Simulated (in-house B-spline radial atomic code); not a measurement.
**Rg¹⁰⁷⁺: ionisation energy by several methods**

Aim: the ionisation energy of Rg¹⁰⁷⁺ by several methods, each as the difference of two self-consistent energies (Rg¹⁰⁷⁺ and the next ion, [He] 2s1).

The numbers are computed with in-house B-spline radial atomic code version 1 (scalar-relativistic (X2C), several functionals, spin-polarised; spherical all-electron atom at the radial basis limit), except any that are marked as measured or tabulated.

## 1. What is computed

```
element       : roentgenium (Z = 111)
charge        : +107
electrons     : 4
configuration : [He] 2s2
nucleus       : Fermi, rms radius 6.052 fm
```

Outer shells as boxes (Hund's rule):

[He] 2s2
```
[He] core
2s [↑↓]
```

Where spins are not typed, each open shell is filled with up spins first.

The configuration is taken from the isoelectronic series, and need not be the lowest at this charge.

## 2. AM05

Input settings:

```ini
Z = 111
electrons = 4.0
configuration = [He] 2s2
hamiltonian = x2c
method = am05
spin_polarised = True
nucleus = fermi
rms_radius = 6.0522139476378785
mass_number = 282
atomic_mass = 282.169343
speed_of_light = 137.035999084
```

Results of the run (chosen fields of its result record, rounded):

```text
status: converged
scf [iteration, energy, orbital gradient]:
  - [1, -19211.0040109, 13.4]
  - [2, -19221.0122574, 0.176]
  - [3, -19221.0139962, 0.0865]
  - [4, -19221.0144176, 0.0426]
  - [5, -19221.0145524, 0.000648]
  - [6, -19221.0145524, 8.29e-08]
energy [hartree]: {"total": -19221.0145524, "kinetic": 33657.5426515, "nuclear": -53157.6908108, "coulomb": 423.452768238, "xc": -144.319161267}
orbitals [hartree, bohr; up spins, the down spins are equal]:
  - ["name", "occ", "eps", "<r>", "<r^2>", "<1/r>", "r_max"]
  - ["1s up", 1.0, -7480.931, 0.0089015, 0.00012047, 227.91, 0.0042462]
  - ["2s up", 1.0, -1939.4416, 0.039393, 0.0019126, 59.114, 0.033966]
sum_r [bohr^k]: {"-1": 574.0469, "1": 0.09658971, "2": 0.004066095}
radius_at_0.001 [bohr]: 0.1792
radius_enclosing [bohr]: {"0.5": 0.01753, "0.9": 0.05308, "0.99": 0.0826}
slater [hartree]:
  F0(1s up,1s up): 113.37
  F0(1s up,1s down): 113.37
  F0(1s up,2s up): 37.362
  G0(1s up,2s up): 7.6617
  F0(1s up,2s down): 37.362
  F0(1s down,1s down): 113.37
  F0(1s down,2s up): 37.362
  F0(1s down,2s down): 37.362
  G0(1s down,2s down): 7.6617
  F0(2s up,2s up): 23.628
  F0(2s up,2s down): 23.628
  F0(2s down,2s down): 23.628
ionisation_energy [hartree]: 1948.49269
```

Run time: 0.08 s. Hardware: 1 thread, shared host.

The run also solves the next ion with the same method; the record keeps the difference, ionisation_energy. radius_at_0.001 is where the density falls to 0.001 electrons per bohr³.

Radial density 4πr²n(r) and radial functions P(r) = rR(r):

```csv
r (bohr),4πr²n,1s down,2s down
0.000643,75.92,5.5782,2.6162
0.000852,94.54,6.2319,2.9036
0.00113,115.6,6.9027,3.1851
0.00150,138.1,7.5649,3.4403
0.00199,160.1,8.1754,3.6377
0.00264,178.6,8.6794,3.7340
0.00350,189.0,9.0025,3.6712
0.00464,186.9,9.0584,3.3772
0.00616,168.6,8.7543,2.7693
0.00817,135.1,8.0223,1.7855
0.0108,94.67,6.8668,0.4259
0.0144,59.85,5.3162,-1.2898
0.0191,45.05,3.6472,-3.0366
0.0253,48.23,2.1275,-4.4261
0.0336,52.07,0.9903,-5.0052
0.0445,40.79,0.3474,-4.5030
0.0591,19.67,0.0816,-3.1351
0.0784,5.123,0.0115,-1.6004
0.104,0.6033,0.0008,-0.5492
0.138,0.02516,0.0000,-0.1122
```

On the record's full grid the radial density has clear maxima near r = 0.0040, 0.034 bohr.

## 3. PBEsol

Settings: those of step 2 with these lines changed.

```diff
@@ -4,3 +4,3 @@
 hamiltonian = x2c
-method = am05
+method = pbesol
 spin_polarised = True
```

Result record:

```text
status: converged
scf [iteration, energy, orbital gradient]:
  - [1, -19219.7337432, 13.5]
  - [2, -19230.077865, 0.182]
  - [3, -19230.079718, 0.0898]
  - [4, -19230.0801668, 0.0442]
  - [5, -19230.0803103, 0.00068]
  - [6, -19230.0803103, 1.29e-07]
energy [hartree]: {"total": -19230.0803103, "kinetic": 33690.4345314, "nuclear": -53190.7044411, "coulomb": 423.663168337, "xc": -153.473568901}
orbitals [hartree, bohr; up spins, the down spins are equal]:
  - ["name", "occ", "eps", "<r>"]
  - ["1s up", 1.0, -7484.4653, 0.0088975]
  - ["2s up", 1.0, -1940.2185, 0.039381]
sum_r [bohr^k]: {"-1": 574.453, "1": 0.09655659, "2": 0.004063765}
ionisation_energy [hartree]: 1949.43139
```

Wall time 0.23 s (1 thread, shared host).

## 4. fractional-occupation HF

Settings: those of step 3 with these lines changed.

```diff
@@ -4,3 +4,3 @@
 hamiltonian = x2c
-method = pbesol
+method = hf,
 spin_polarised = True
```

Result record:

```text
status: converged
scf [iteration, energy, orbital gradient]:
  - [1, -19218.757147, 13.9]
  - [2, -19229.0453639, 0.0299]
  - [3, -19229.0454153, 0.015]
  - [4, -19229.0454281, 0.00753]
  - [5, -19229.0454323, 3.68e-05]
  - [6, -19229.0454323, 2.97e-07]
energy [hartree]: {"total": -19229.0454323, "kinetic": 33653.200049, "nuclear": -53153.4786854, "coulomb": 423.648225585, "exact_exchange": -152.415021553}
orbitals [hartree, bohr; up spins, the down spins are equal]:
  - ["name", "occ", "eps", "<r>"]
  - ["1s up", 1.0, -7529.5486, 0.0088826]
  - ["2s up", 1.0, -1949.3575, 0.039392]
sum_r [bohr^k]: {"-1": 573.9473, "1": 0.09654982, "2": 0.004062863}
ionisation_energy [hartree]: 1949.32855
```

Run time: 0.08 s. Hardware: 1 thread, shared host.

## 5. Hartree-Fock

Settings: those of step 4 with these lines changed.

```diff
@@ -4,3 +4,3 @@
 hamiltonian = x2c
-method = hf,
+method = hf
 spin_polarised = True
```

Result record:

```text
status: converged
scf [iteration, energy, orbital gradient]:
  - [1, -19218.757147, 13.9]
  - [2, -19229.0453639, 0.0299]
  - [3, -19229.0454153, 0.015]
  - [4, -19229.0454281, 0.00753]
  - [5, -19229.0454323, 3.68e-05]
  - [6, -19229.0454323, 2.97e-07]
energy [hartree]: {"total": -19229.0454323, "kinetic": 33653.200049, "nuclear": -53153.4786854, "coulomb": 423.648225585, "exact_exchange": -152.415021553}
orbitals [hartree, bohr; up spins, the down spins are equal]:
  - ["name", "occ", "eps", "<r>"]
  - ["1s up", 1.0, -7529.5486, 0.0088826]
  - ["2s up", 1.0, -1949.3575, 0.039392]
sum_r [bohr^k]: {"-1": 573.9473, "1": 0.09654982, "2": 0.004062863}
ionisation_energy [hartree]: 1949.32855
```

Wall time 0.07 s (1 thread, shared host).

## 6. LC-ωPBE

Settings: those of step 5 with these lines changed.

```diff
@@ -4,3 +4,3 @@
 hamiltonian = x2c
-method = hf
+method = lc_wpbe
 spin_polarised = True
```

Result record:

```text
status: converged
scf [iteration, energy, orbital gradient]:
  - [1, -19228.4821148, 13.6]
  - [2, -19239.1564167, 0.188]
  - [3, -19239.1583844, 0.0927]
  - [4, -19239.1588609, 0.0456]
  - [5, -19239.1590131, 0.000711]
  - [6, -19239.1590131, 1.66e-07]
energy [hartree]: {"total": -19239.1590131, "kinetic": 33722.3333772, "nuclear": -53222.7153127, "coulomb": 423.867899761, "exact_exchange": -0.902605597331, "xc": -161.742371836}
orbitals [hartree, bohr; up spins, the down spins are equal]:
  - ["name", "occ", "eps", "<r>"]
  - ["1s up", 1.0, -7488.2371, 0.0088938]
  - ["2s up", 1.0, -1941.2079, 0.039368]
sum_r [bohr^k]: {"-1": 574.8466, "1": 0.09652364, "2": 0.004061398}
ionisation_energy [hartree]: 1950.38423
```

It took 0.08 s on 1 thread, shared host.

## 7. PBE

Settings: those of step 6 with these lines changed.

```diff
@@ -4,3 +4,3 @@
 hamiltonian = x2c
-method = lc_wpbe
+method = pbe,pbe
 spin_polarised = True
```

Result record:

```text
status: converged
scf [iteration, energy, orbital gradient]:
  - [1, -19227.9920297, 13.6]
  - [2, -19238.6497126, 0.19]
  - [3, -19238.6516831, 0.0935]
  - [4, -19238.6521602, 0.046]
  - [5, -19238.6523126, 0.000717]
  - [6, -19238.6523126, 2e-07]
energy [hartree]: {"total": -19238.6523126, "kinetic": 33720.9467363, "nuclear": -53221.3201107, "coulomb": 423.854654025, "xc": -162.13359221}
orbitals [hartree, bohr; up spins, the down spins are equal]:
  - ["name", "occ", "eps", "<r>"]
  - ["1s up", 1.0, -7487.597, 0.0088939]
  - ["2s up", 1.0, -1940.9499, 0.039369]
sum_r [bohr^k]: {"-1": 574.8304, "1": 0.09652634, "2": 0.004061592}
ionisation_energy [hartree]: 1950.33405
```

Run time: 0.07 s. Hardware: 1 thread, shared host.

## 8. BHandHLYP

Settings: those of step 7 with these lines changed.

```diff
@@ -4,3 +4,3 @@
 hamiltonian = x2c
-method = pbe,pbe
+method = bhandhlyp
 spin_polarised = True
```

Result record:

```text
status: converged
scf [iteration, energy, orbital gradient]:
  - [1, -19224.0539989, 13.8]
  - [2, -19234.5326633, 0.101]
  - [3, -19234.5332574, 0.0501]
  - [4, -19234.5334034, 0.0248]
  - [5, -19234.5334509, 0.000225]
  - [6, -19234.5334509, 1.03e-06]
energy [hartree]: {"total": -19234.5334509, "kinetic": 33688.5281895, "nuclear": -53188.8728372, "coulomb": 423.763561215, "exact_exchange": -76.2264937589, "xc": -81.7258706736}
orbitals [hartree, bohr; up spins, the down spins are equal]:
  - ["name", "occ", "eps", "<r>"]
  - ["1s up", 1.0, -7508.8106, 0.008888]
  - ["2s up", 1.0, -1945.2577, 0.039379]
sum_r [bohr^k]: {"-1": 574.407, "1": 0.09653476, "2": 0.004061942}
ionisation_energy [hartree]: 1949.84318
```

Wall time 0.09 s (1 thread, shared host).

## 9. Results

| method | rung | total energy (hartree) | ΔSCF (eV) | −ε highest (eV) |
| --- | --- | --- | --- | --- |
| AM05 | GGA | -19221.0146 | 53021.2 | 52774.9 (2s up) |
| PBEsol | GGA | -19230.0803 | 53046.7 | 52796.0 (2s up) |
| PBE | GGA | -19238.6523 | 53071.3 | 52815.9 (2s up) |
| BHandHLYP | global hybrid | -19234.5335 | 53057.9 | 52933.2 (2s up) |
| LC-ωPBE | range-separated hybrid | -19239.1590 | 53072.7 | 52823.0 (2s up) |
| fractional-occupation HF | Hartree-Fock | -19229.0454 | 53043.9 | 53044.7 (2s up) |
| Hartree-Fock | Hartree-Fock | -19229.0454 | 53043.9 | 53044.7 (2s up) |

For the ionisation energy the methods span 51.5 eV, from AM05 (53021.2 eV) to LC-ωPBE (53072.7 eV), which is 0.097 % of the mean. No tabulated value is at hand. Relativistic terms that a run leaves out are large in so heavy an atom.

What each method cost (CPU seconds, one thread, shared host; runs marked * also made radial tables):

| method | CPU time |
| --- | --- |
| PBE | 0.06 s |
| Hartree-Fock | 0.07 s |
| AM05* | 0.08 s |
| LC-ωPBE | 0.08 s |
| fractional-occupation HF | 0.08 s |
| BHandHLYP | 0.09 s |
| PBEsol* | 0.23 s |
